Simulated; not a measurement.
# Rb2Ru (element-swapped structure): how the settings move a relaxation, part 2 of 2

Question: which choices in the input matter for Rb2Ru (element-swapped structure)?

Reference level DFT r2SCAN, plane waves, PAW, scalar-relativistic, no spin polarisation. The steps go on from the part before.

## Step 5: Changed: occupations.method tetrahedron, mixing.algorithm broyden, mixing.beta 0.3, hubbard.sites [{species: Ru, l: d, u_eff: 8.0}], hubbard.double_counting fll, width left out

Input file input.yaml:

```yaml
crystal:
  lattice:
    - [0.0, 3.980807, 3.980807]
    - [3.980807, 0.0, 3.980807]
    - [3.980807, 3.980807, 0.0]
  atoms:
    - { symbol: Rb, position: [0.25, 0.25, 0.25] }
    - { symbol: Rb, position: [0.75, 0.75, 0.75] }
    - { symbol: Ru, position: [0.0, 0.0, 0.0] }
  symmetry: { tolerance: 0.0003 }
kpoints:
  mp_grid: { grid: [4, 4, 4], shift: [0, 0, 0] }
magnetization:
  spin_polarized: false
scf:
  occupations: { method: tetrahedron }
  mixing: { algorithm: broyden, beta: 0.3 }
hamiltonian:
  pseudopotentials: { kind: paw }
  xc: r2scan
  hubbard: { sites: [{ species: Ru, l: d, u_eff: 8.0 }], double_counting: fll }
basis:
  ecutwfc: 500
output:
  forces: true
  stress: true
  eigenvalues: true
relax:
  max_steps: 40
  cell: {}
```

The run is started by

```sh
dft run input.yaml --threads 1 --pin off --max-ram 2560MiB --backend cpu --events-out ev --progress --plain --runs-dir out
```

Log:

```text
Warning: relax: with tetrahedron occupations the Hellmann–Feynman forces and the energy need not agree along the walk (scf.occupations.method in the input reference, under Limitations); prefer a smearing scheme for the relaxation and re-run the relaxed geometry with tetrahedron occupations for the final energies/DOS
Warning: output.forces, output.stress, relax.cell or npt_langevin: where a Kohn–Sham band that disperses or a degenerate level is filled in part under the method tetrahedron, the forces or the stress that this run publishes need not agree with its energy (scf.occupations.method in the input reference, under Limitations); prefer a smearing scheme for the forces or the stress
Warning: RAYON_NUM_THREADS=1 ignored (pool sized by the plan → 1); use --threads N
Rb: projections on atomic orbitals take those of the free atom [Ar 3d10] 4s2 4p6 5s1, of charge +0.00 (hamiltonian.pseudopotentials.projection_atoms); the dataset's partial waves leave at most 2.5e-6 of an orbital's norm unspanned inside its sphere
Ru: projections on atomic orbitals take those of the free atom [Ar 3d10] 4s2 4p6 4d7 5s1, of charge +0.00 (hamiltonian.pseudopotentials.projection_atoms); the dataset's partial waves leave at most 8.1e-6 of an orbital's norm unspanned inside its sphere
band count auto-derived: 22 (N_el = 34.0; filled up to band 17; 21 by the electrons, moments and atoms)
Engine: dft, aarch64-unknown-linux-gnu
Pseudopotentials: kind: paw
Pseudopotential: Rb, paw, valence charge 9, recommended cutoff 500 eV (meta_gga), Rb.paw
Pseudopotential: Ru, paw, valence charge 16, recommended cutoff 500 eV (meta_gga), Ru.paw
Functional definition: r2SCAN
  parameter k0 = 0.174
  parameter k1 = 0.065
  parameter a1 = 4.9479
  exchange = r2scan_x(k0 = k0, k1 = k1, a1 = a1)
  correlation = r2scan_c
Crystal: 3 atoms, lattice volume = 126.166 Å³
Basis set: ecut = 500 eV, 3143 PW (Γ), exchange–correlation on 180×180×180 points (64 copies of the dense FFT grid, shifted against one another)
Bands: 22, of which v1, the nominal top of the filled ones, is band 17 counted from 1 (16 counted from 0)
Symmetry: 48 space group operations
Space group: Fm-3m (ITA 225), of the structure as read, at distance tolerance 1.5e-3 Å
k-points: 8 of 64
Non-local potential: Rb, projectors of the file, l = 0: 3, l = 1: 2, l = 2: 2
Non-local potential: Ru, projectors of the file, l = 0: 3, l = 1: 2, l = 2: 2, l = 3: 1
PAW form: soft (Blöchl's): semilocal exchange-correlation on the pseudo side does not see the compensation charge
PAW frozen core: Rb, regenerated for the run's functional (the file was generated under x = pbe(κ = 0.804, μ = 0.2195149727645171), c = pbe(β = 0.06672455060314922))
PAW frozen core: Ru, regenerated for the run's functional (the file was generated under x = pbe(κ = 0.804, μ = 0.2195149727645171), c = pbe(β = 0.06672455060314922))
PAW one-centre angular grid: Rb, 302 points (default); XC on 160 Gauss nodes
PAW one-centre angular grid: Ru, 590 points (default); XC on 160 Gauss nodes
Initial density: superposition of atomic densities (chi_scale 0.1, normalization cell, long waves kept (reshape's long-wave potential 0.00 eV rms))
Initial wavefunctions: pseudopotential atomic-orbital guess
Functional: x = r2scan, c = r2scan; τ floored in thin density (d = 2e-4 eV/Å³)
SCF iter   1: F=—  HF=-12435.726852 eV  |F-HF|=—  |Δ(HF+E_count)|=         —  Δρ=5.98e-2  dr2=7.12e0  dr2_τ=2.54e-1  ethr=3.10e-3  ⟨swp⟩=6.0  Hψ=888  notcnv=0
preconditioner: auto → Kerker (q_TF=auto, 2.193 Å⁻¹)  [metal: no gap  n_scr=14 (ndim 8)  ℏωp=15.5 eV  f_vac=0.001]
SCF iter   2: F=—  HF=-12435.409274 eV  |F-HF|=—  |Δ(HF+E_count)|=   3.18e-1  Δρ=1.64e-2  dr2=8.24e-1  dr2_τ=3.10e-1  ethr=3.10e-3  ⟨swp⟩=2.9  Hψ=423  notcnv=0  κ⁻¹=1.0e0(r=1)
SCF iter   3: F=—  HF=-12435.834358 eV  |F-HF|=—  |Δ(HF+E_count)|=   4.25e-1  Δρ=1.52e-2  dr2=7.66e-1  dr2_τ=2.92e-2  ethr=2.42e-3  ⟨swp⟩=1.9  Hψ=226  notcnv=0  κ⁻¹=7.4e-3(r=2)
SCF iter   4: F=—  HF=-12436.376604 eV  |F-HF|=—  |Δ(HF+E_count)|=   5.42e-1  Δρ=9.06e-3  dr2=3.22e-1  dr2_τ=4.40e-3  ethr=2.25e-3  ⟨swp⟩=2.1  Hψ=223  notcnv=0  κ⁻¹=7.6e-3(r=3)
SCF iter   5: F=—  HF=-12436.471173 eV  |F-HF|=—  |Δ(HF+E_count)|=   9.46e-2  Δρ=5.77e-3  dr2=1.07e-1  dr2_τ=1.29e-3  ethr=9.46e-4  ⟨swp⟩=2.6  Hψ=281  notcnv=0  defer=1  κ⁻¹=1.8e-4(r=4)
SCF iter   6: F=—  HF=-12436.465573 eV  |F-HF|=—  |Δ(HF+E_count)|=   5.60e-3  Δρ=2.45e-3  dr2=1.40e-2  dr2_τ=4.71e-4  ethr=3.14e-4  ⟨swp⟩=2.8  Hψ=287  notcnv=0  defer=1  κ⁻¹=1.3e-5(r=5)
SCF iter   7: F=—  HF=-12436.470109 eV  |F-HF|=—  |Δ(HF+E_count)|=   4.54e-3  Δρ=1.95e-3  dr2=6.86e-3  dr2_τ=1.25e-4  ethr=4.13e-5  ⟨swp⟩=2.8  Hψ=326  notcnv=0  defer=1  κ⁻¹=7.8e-6(r=6)
SCF iter   8: F=—  HF=-12436.474538 eV  |F-HF|=—  |Δ(HF+E_count)|=   4.43e-3  Δρ=7.63e-4  dr2=1.30e-3  dr2_τ=5.71e-5  ethr=2.02e-5  ⟨swp⟩=3.0  Hψ=272  notcnv=0  defer=1  κ⁻¹=7.1e-6(r=7)
SCF iter   9: F=—  HF=-12436.475021 eV  |F-HF|=—  |Δ(HF+E_count)|=   4.83e-4  Δρ=7.10e-4  dr2=5.34e-4  dr2_τ=4.88e-5  ethr=3.82e-6  ⟨swp⟩=2.9  Hψ=264  notcnv=0  defer=1  κ⁻¹=2.9e-6(r=8)
SCF iter  10: F=—  HF=-12436.475666 eV  |F-HF|=—  |Δ(HF+E_count)|=   6.45e-4  Δρ=2.22e-4  dr2=9.68e-5  dr2_τ=9.33e-6  ethr=1.57e-6  ⟨swp⟩=3.0  Hψ=278  notcnv=0  defer=1  κ⁻¹=7.8e-6(r=8)
SCF iter  11: F=—  HF=-12436.475696 eV  |F-HF|=—  |Δ(HF+E_count)|=   3.03e-5  Δρ=1.31e-4  dr2=1.98e-5  dr2_τ=1.75e-6  ethr=2.85e-7  ⟨swp⟩=2.9  Hψ=273  notcnv=0  defer=1  κ⁻¹=5.5e-6(r=8)
SCF iter  12: F=—  HF=-12436.475710 eV  |F-HF|=—  |Δ(HF+E_count)|=   1.38e-5  Δρ=9.92e-5  dr2=7.31e-6  dr2_τ=1.14e-6  ethr=5.81e-8  ⟨swp⟩=2.4  Hψ=260  notcnv=0  defer=1  κ⁻¹=3.4e-6(r=8)
SCF iter  13: F=—  HF=-12436.475726 eV  |F-HF|=—  |Δ(HF+E_count)|=   1.53e-5  Δρ=2.77e-5  dr2=1.31e-6  dr2_τ=9.06e-8  ethr=2.15e-8  ⟨swp⟩=3.0  Hψ=379  notcnv=0  defer=1  κ⁻¹=1.9e-5(r=8)
SCF iter  14: F=—  HF=-12436.475823 eV  |F-HF|=—  |Δ(HF+E_count)|=   9.78e-5  Δρ=1.76e-5  dr2=1.22e-7  dr2_τ=2.04e-8  ethr=3.86e-9  ⟨swp⟩=2.8  Hψ=270  notcnv=0  defer=1  κ⁻¹=4.8e-6(r=8)
SCF iter  15: F=—  HF=-12436.475824 eV  |F-HF|=—  |Δ(HF+E_count)|=   2.02e-7  Δρ=9.62e-6  dr2=4.64e-8  dr2_τ=7.78e-9  ethr=3.58e-10  ⟨swp⟩=2.9  Hψ=365  notcnv=0  defer=1  κ⁻¹=5.0e-6(r=8)
SCF iter  16: F=—  HF=-12436.475824 eV  |F-HF|=—  |Δ(HF+E_count)|=   1.84e-7  Δρ=2.47e-6  dr2=2.70e-9  dr2_τ=3.59e-10  ethr=1.36e-10  ⟨swp⟩=3.1  Hψ=385  notcnv=0  defer=1  κ⁻¹=6.9e-6(r=8)
SCF iter  17: F=—  HF=-12436.475824 eV  |F-HF|=—  |Δ(HF+E_count)|=   2.55e-9  Δρ=2.05e-6  dr2=1.48e-9  dr2_τ=2.08e-10  ethr=7.94e-12  ⟨swp⟩=2.9  Hψ=267  notcnv=0  defer=1  κ⁻¹=2.6e-7(r=8)
SCF iter  18: F=—  HF=-12436.475824 eV  |F-HF|=—  |Δ(HF+E_count)|=   1.57e-8  Δρ=3.27e-7  dr2=9.75e-11  dr2_τ=4.75e-12  ethr=4.34e-12  ⟨swp⟩=3.6  Hψ=394  notcnv=0  defer=1  κ⁻¹=8.8e-8(r=8)
SCF iter  19: F=—  HF=-12436.475824 eV  |F-HF|=—  |Δ(HF+E_count)|=   4.56e-9  Δρ=2.33e-7  dr2=3.73e-11  dr2_τ=3.20e-12  ethr=1.00e-12  ⟨swp⟩=6.1  Hψ=793  notcnv=0  κ⁻¹=5.4e-7(r=8)
SCF iter  20: F=-12436.475824 eV  HF=-12436.475824 eV  |F-HF|=4.73e-11  |Δ(HF+E_count)|=   3.18e-9  Δρ=1.09e-7  dr2=7.68e-12  dr2_τ=5.80e-13  ethr=1.00e-12  ⟨swp⟩=6.1  Hψ=797  notcnv=0
SCF 1 converged in 20 iterations: F = -12436.475824 eV  dr2 = 7.68e-12
relax step   1: F+E_penalty+E_count = -12436.47582377 eV  Δ(F+E_penalty+E_count) = +0.000e0 eV  max|allowed force component| = 5.397e-18 eV/Å  Δτ_max = 0.0000 Å  P = -2.664 GPa  Ω = 126.166 Å³  (20 SCF iters, accepted)
[... from here on, the SCF cycles and remarks between the steps are left out ...]
relax step   2: F+E_penalty+E_count = -12436.63879685 eV  Δ(F+E_penalty+E_count) = -1.630e-1 eV  max|allowed force component| = 5.089e-17 eV/Å  Δτ_max = 0.0000 Å  P = -2.293 GPa  Ω = 115.961 Å³  energy of the carried Pulay correction = +1.745e-3 eV  (16 SCF iters, accepted)
relax step   3: F+E_penalty+E_count = -12436.84842292 eV  Δ(F+E_penalty+E_count) = -2.096e-1 eV  max|allowed force component| = 2.939e-17 eV/Å  Δτ_max = 0.0000 Å  P = -1.708 GPa  Ω = 99.378 Å³  energy of the carried Pulay correction = +4.920e-3 eV  (18 SCF iters, accepted)
relax step   4: F+E_penalty+E_count = -12436.89852447 eV  Δ(F+E_penalty+E_count) = -5.010e-2 eV  max|allowed force component| = 4.395e-17 eV/Å  Δτ_max = 0.0000 Å  P = +1.182 GPa  Ω = 84.776 Å³  energy of the carried Pulay correction = +8.129e-3 eV  (16 SCF iters, accepted)
relax step   5: F+E_penalty+E_count = -12436.91134744 eV  Δ(F+E_penalty+E_count) = -1.282e-2 eV  max|allowed force component| = 6.476e-17 eV/Å  Δτ_max = 0.0000 Å  P = -0.257 GPa  Ω = 90.197 Å³  energy of the carried Pulay correction = +6.887e-3 eV  (15 SCF iters, accepted)
relax step   6: F+E_penalty+E_count = -12436.91249182 eV  Δ(F+E_penalty+E_count) = -1.144e-3 eV  max|allowed force component| = 6.515e-17 eV/Å  Δτ_max = 0.0000 Å  P = -0.028 GPa  Ω = 89.178 Å³  energy of the carried Pulay correction = +7.116e-3 eV  (13 SCF iters, accepted)
relax step   7: F+E_penalty+E_count = -12436.90873873 eV  Δ(F+E_penalty+E_count) = +3.753e-3 eV  max|allowed force component| = 4.009e-17 eV/Å  Δτ_max = 0.0000 Å  P = -0.056 GPa  Ω = 89.178 Å³  stress off target by 5.59e-2 GPa  SCF on the basis re-selected at this cell (its energy is not comparable with the rows above)  (10 SCF iters)
relax step   8: F+E_penalty+E_count = -12436.90882898 eV  Δ(F+E_penalty+E_count) = -9.025e-5 eV  max|allowed force component| = 1.110e-16 eV/Å  Δτ_max = 0.0000 Å  P = -0.004 GPa  Ω = 88.958 Å³  energy of the carried Pulay correction = +4.902e-5 eV  (12 SCF iters, accepted)
relax step   9: F+E_penalty+E_count = -12436.90876032 eV  Δ(F+E_penalty+E_count) = +6.866e-5 eV  max|allowed force component| = 5.860e-17 eV/Å  Δτ_max = 0.0000 Å  P = -0.004 GPa  Ω = 88.958 Å³  stress off target by 4.31e-3 GPa  SCF on the basis re-selected at this cell (its energy is not comparable with the rows above)  (5 SCF iters)
basis re-selected at this cell: Δ(F+E_penalty+E_count) = +6.866e-5 eV, ΔP = -0.000 GPa vs the last step (what re-selecting the basis moved, of the pressure what is left beyond the Pulay correction that the steps carried, after the strain that the cell walked since its last selection, with what the two solves' SCF thresholds leave and, on support functions, any second-order correction that the steps lacked; it is no measure of the basis error at this ecutwfc). This SCF's stress stands 4.31e-3 GPa from its target on what of the cell is left free (relax.cell.stress_tol is 5.00e-2 GPa) and its largest allowed force component is 5.86e-17 eV/Å (relax.f_tol is 1.00e-2 eV/Å): within both
SCF converged after 5 iterations
Stability not checked: this state was not tested for a lower state beside it, because cold or Methfessel-Paxton smearing, or corrected tetrahedra, fill the levels in a way that the test cannot read (fill_not_monotonic; see scf.lower_state_search)
Free energy (F): -12436.908760 eV
Harris-Foulkes:  -12436.908760 eV  (|F-HF|=9.09e-12)
Internal energy: -12436.908760 eV  (E = F + TS)
E sigma→0 (E₀):  -12436.908760 eV
Fermi energy:    7.596839 eV
--- Per-component energies (eV) ---
  E_band       = -359.520053
  E_kinetic    = 928.976788
  E_local      = -3453.066706  (includes V_loc(G=0)·N_el)
  E_nonlocal   = 697.597500
  E_hartree    = 1173.873251
  E_xc         = -436.102709
  E_vxc        = -571.742004  (∫ρ·V_xc dr)
  E_hubbard    = 2.675302  (on-site DFT+U / exact-exchange correction)
  E_vhub       = -31.760073  (the Hubbard potential's part of the band-sum identity)
  E_paw        = -8754.376691  (= ΣΔE_a)
  E_vpaw       = -312.351237  (= ΣTr[D̂ρ^β])
  E_aug_tail   = 0.000091  (compensation charges beyond the density's cutoff)
  E_vtau       = 35.078909  (kinetic-family band-sum trace: ∫τ·v_τ [+ j·A + Jᵃ·Aᵃ] dr)
  E_ewald      = -2595.880775
  E_core_change = -0.604810  (= ΣΔE_core)
  E_smearing   = -0.000000  (= −TS)
  E_closure    = 0.000000  (closes the sum)
  Σ components = -12436.908760   (vs F -12436.908760, Δ=0.00e0)
--- Forces (eV/Å), atoms counted from 1 ---
  atom   1  Rb     0.00000000     0.00000000     0.00000000
  atom   2  Rb    -0.00000000    -0.00000000    -0.00000000
  atom   3  Ru     0.00000000     0.00000000     0.00000000
  max |Σ_I F_I| component: 3.24e-17 eV/Å
--- Stress (GPa, compression-positive) ---
       -0.004308      -0.000000      -0.000000
       -0.000000      -0.004308      -0.000000
       -0.000000      -0.000000      -0.004308
  P = ⅓ Tr σ = -0.0043 GPa (-0.043 kbar)
--- Band table (eV; the first three rows and the last of 8) ---
  k-point 0: bands = ["-60.5777", "-30.1382", "-30.1382", "-30.1382", "-20.3656", "-20.0508", "-4.3483", "-4.3483", "-4.3483", "-3.4227", "-3.4227", "-3.4227", "6.6322", "6.6322", "6.7734", "7.5968", "7.5968", "7.5968", "10.9876", "10.9876", "10.9876", "14.0311"]
  k-point 1: bands = ["-60.5776", "-30.1393", "-30.1383", "-30.1383", "-20.3178", "-20.1106", "-4.2236", "-4.2236", "-4.1952", "-3.6422", "-3.5732", "-3.5732", "6.7800", "6.7800", "7.1472", "7.4509", "7.4509", "7.8047", "10.5553", "11.7487", "11.7487", "14.1801"]
  k-point 2: bands = ["-60.5776", "-30.1405", "-30.1384", "-30.1384", "-20.2413", "-20.1996", "-3.9784", "-3.9784", "-3.9615", "-3.9231", "-3.8414", "-3.8414", "6.8857", "6.8857", "6.9124", "7.3620", "7.3620", "9.3759", "9.7288", "12.9215", "12.9215", "14.6661"]
  k-point 7: bands = ["-60.5776", "-30.1398", "-30.1398", "-30.1388", "-20.2242", "-20.2242", "-4.5126", "-4.4931", "-3.8919", "-3.8919", "-3.3334", "-3.2635", "6.6087", "6.8576", "6.8576", "7.1215", "7.1906", "9.9506", "11.7276", "11.7326", "11.7326", "14.1462"]
Occupation matrices written to <dir>
--- Relaxed structure (7 steps of the walk, 7 accepted, 2 SCFs on fresh bases) ---
  F+E_penalty+E_count = -12436.90876032 eV   max|allowed force component| = 5.860e-17 eV/Å   (the final SCF, on the basis selected at the relaxed cell)
  cell:  # Å, volume = 88.9580 Å³
    - [5.936108419439777e-33, 3.543113666339522, 3.543113666339522]
    - [3.543113666339522, 4.143174383131813e-33, 3.543113666339522]
    - [3.543113666339522, 3.543113666339522, 3.0476693971756744e-33]
  atoms:
    - { symbol: Rb, position: [0.25, 0.25, 0.25] }
    - { symbol: Rb, position: [0.7500000000000001, 0.7500000000000001, 0.7500000000000001] }
    - { symbol: Ru, position: [6.736297331895705e-35, -2.121681678350192e-34, -5.543586332981528e-36] }
```

Wall time 60 s (1 thread of Arm Neoverse V1, shared host); peak memory 0.74 GiB.

Changing the smearing, mixing and Hubbard U moves the energy by +1.50 eV/atom (σ→0 values), and the final volume goes from 140.71 to 88.96 Å³. The U term adds an energy of its own, so the shift says nothing about which run is better. Cost: 60 s against 33 s.

## Step 6: A run with other settings

Input file input.yaml:

```yaml
crystal:
  lattice:
    - [0.0, 3.980807, 3.980807]
    - [3.980807, 0.0, 3.980807]
    - [3.980807, 3.980807, 0.0]
  atoms:
    - { symbol: Rb, position: [0.25, 0.25, 0.25] }
    - { symbol: Rb, position: [0.75, 0.75, 0.75] }
    - { symbol: Ru, position: [0.0, 0.0, 0.0] }
  symmetry: { tolerance: 0.0003 }
kpoints:
  mp_grid: { grid: [4, 4, 4], shift: [0, 0, 0] }
magnetization:
  spin_polarized: false
scf:
  occupations: { method: gaussian, width: 0.0324 }
  convergence: { dr2_threshold: 0.0001 }
hamiltonian:
  pseudopotentials: { kind: paw }
  xc: r2scan
basis:
  ecutwfc: 500
output:
  forces: true
  stress: true
  eigenvalues: true
relax:
  max_steps: 40
  cell: {}
  f_tol: 0.05
  max_displacement: 0.5
```

The run is started by

```sh
dft run input.yaml --threads 1 --pin off --max-ram 2560MiB --backend cpu --events-out ev --progress --plain --runs-dir out
```

Log (excerpt; [...] marks lines left out):

```text
Warning: scf.convergence.dr2_threshold = 1e-4 eV is looser than this run's default, which is 1e-7 eV or tighter. The error in the forces grows as the threshold's square root, so leave the key out unless less accurate forces are enough
Warning: relax.cell: scf.convergence.dr2_threshold = 1e-4 eV is looser than the 3e-10 eV advised for a relaxation that steers and ends on the stress (1e-10 eV for each atom of the cell: 3). What an SCF threshold leaves in a stress goes as its square root, and in the free energy as the [...]
Warning: RAYON_NUM_THREADS=1 ignored (pool sized by the plan → 1); use --threads N
[...]
Pseudopotentials: kind: paw
Pseudopotential: Rb, paw, valence charge 9, recommended cutoff 500 eV (meta_gga), Rb.paw
Pseudopotential: Ru, paw, valence charge 16, recommended cutoff 500 eV (meta_gga), Ru.paw
Functional definition: r2SCAN
[...]
Crystal: 3 atoms, lattice volume = 126.166 Å³
Basis set: ecut = 500 eV, 3143 PW (Γ), exchange–correlation on 180×180×180 points (64 copies of the dense FFT grid, shifted against one another)
Bands: 21, of which v1, the nominal top of the filled ones, is band 17 counted from 1 (16 counted from 0)
[...]
  atom   1  Rb     0.00000000    -0.00000000    -0.00000000
  atom   2  Rb    -0.00000000     0.00000000     0.00000000
  atom   3  Ru    -0.00000000     0.00000000    -0.00000000
[...]
--- Stress (GPa, compression-positive) ---
       -0.012575       0.000000       0.000000
        0.000000      -0.012575       0.000000
        0.000000       0.000000      -0.012575
  P = ⅓ Tr σ = -0.0126 GPa (-0.126 kbar)
--- Band table (eV; the first three rows and the last of 8) ---
  k-point 0: bands = ["-68.6314", "-37.9135", "-37.9135", "-37.9135", "-24.2941", "-24.2377", "-7.9534", "-7.9534", "-7.9534", "-7.7071", "-7.7071", "-7.7071", "2.2755", "3.9305", "3.9305", "4.2795", "4.2795", "4.2795", "6.7336", "6.7336", "6.7336"]
[...]
--- Relaxed structure (4 steps of the walk, 4 accepted, 1 SCFs on fresh bases) ---
  F+E_penalty+E_count = -12441.40758103 eV   max|allowed force component| = 8.018e-17 eV/Å   (the final SCF, on the basis selected at the relaxed cell)
  cell:  # Å, volume = 140.7209 Å³
    - [2.5094707262010784e-33, 4.128346845964235, 4.128346845964235]
    - [4.128346845964235, -7.834134500576969e-33, 4.128346845964235]
    - [4.128346845964235, 4.128346845964235, -4.483927388948119e-33]
  atoms:
    - { symbol: Rb, position: [0.25, 0.25, 0.25] }
    - { symbol: Rb, position: [0.75, 0.75, 0.75] }
    - { symbol: Ru, position: [-4.831319482925692e-34, 4.320637590432852e-34, 2.822189405881489e-34] }
```

It took 30 s on 1 thread of Arm Neoverse V1, shared host; peak memory 0.73 GiB.

## Step 7: Checking the result

The program finished normally, with warnings (force scf threshold loose, stress scf threshold loose). Its log warns: «scf.convergence.dr2_threshold = 1e-4 eV is looser than this run's default, which is 1e-7 eV or tighter. The error in the forces grows as the threshold's square root ...»

The threshold asked is loose, but the program put off the close and ended at dr2 = 9.4e-7, so little accuracy was lost here.

The way back: delete scf.convergence.dr2_threshold and relax.f_tol (the default then holds).

Same state: the changed convergence setting and walk settings leaves the energy within 0.5 meV/atom.

## Step 8: All runs together

What follows sums up all 2 parts.

| run | ending | energy change | pressure (GPa) | gap (eV) | force (eV/Å) | cycles | time |
| --- | --- | --- | --- | --- | --- | --- | --- |
| reference | converged | 0 | 0.0 | 0.00 | 0.00 | - | 33 s |
| 1: ecutwfc 600 eV | converged | -1.1 meV/atom | 0.0 | 0.00 | 0.00 | - | 47 s |
| 2: hubbard.sites [{species: Ru, l: d, u_eff: 4.0}], hubbard.double_counting fll | converged | +907.0 meV/atom (U changed: no physical gain or loss) | 0.0 | 0.00 | 0.00 | - | 99 s |
| 3: occupations.method tetrahedron, mixing.algorithm broyden, mixing.beta 0.3, hubbard.sites [{species: Ru, l: d, u_eff: 8.0}], hubbard.double_counting fll, width left out | converged | +1.50 eV/atom (σ→0) (U changed: no physical gain or loss) | 0.0 | 0.00 | 0.00 | 125 | 60 s |
| 4: dr2_threshold 0.0001, f_tol 0.05, max_displacement 0.5 | converged | 0.0 meV/atom | 0.0 | 0.00 | 0.00 | - | 30 s |

What this shows: Of the converged runs whose energies compare with the reference's, «ecutwfc 600 eV» moves the energy most (-1.1 meV/atom). A changed U is a change of model: its shifts are not errors of convergence. Of the variants the dearest is «hubbard.sites [{species: Ru, l: d, u_eff: 4.0}], hubbard.double_counting fll» (99 s), the cheapest «dr2_threshold 0.0001, f_tol 0.05, max_displacement 0.5» (30 s), on a shared host.

The reference has limits of its own: it is run without spin, though an odd electron count or open d shells could carry moments; its mesh is coarse for a cell with so small a gap or none.
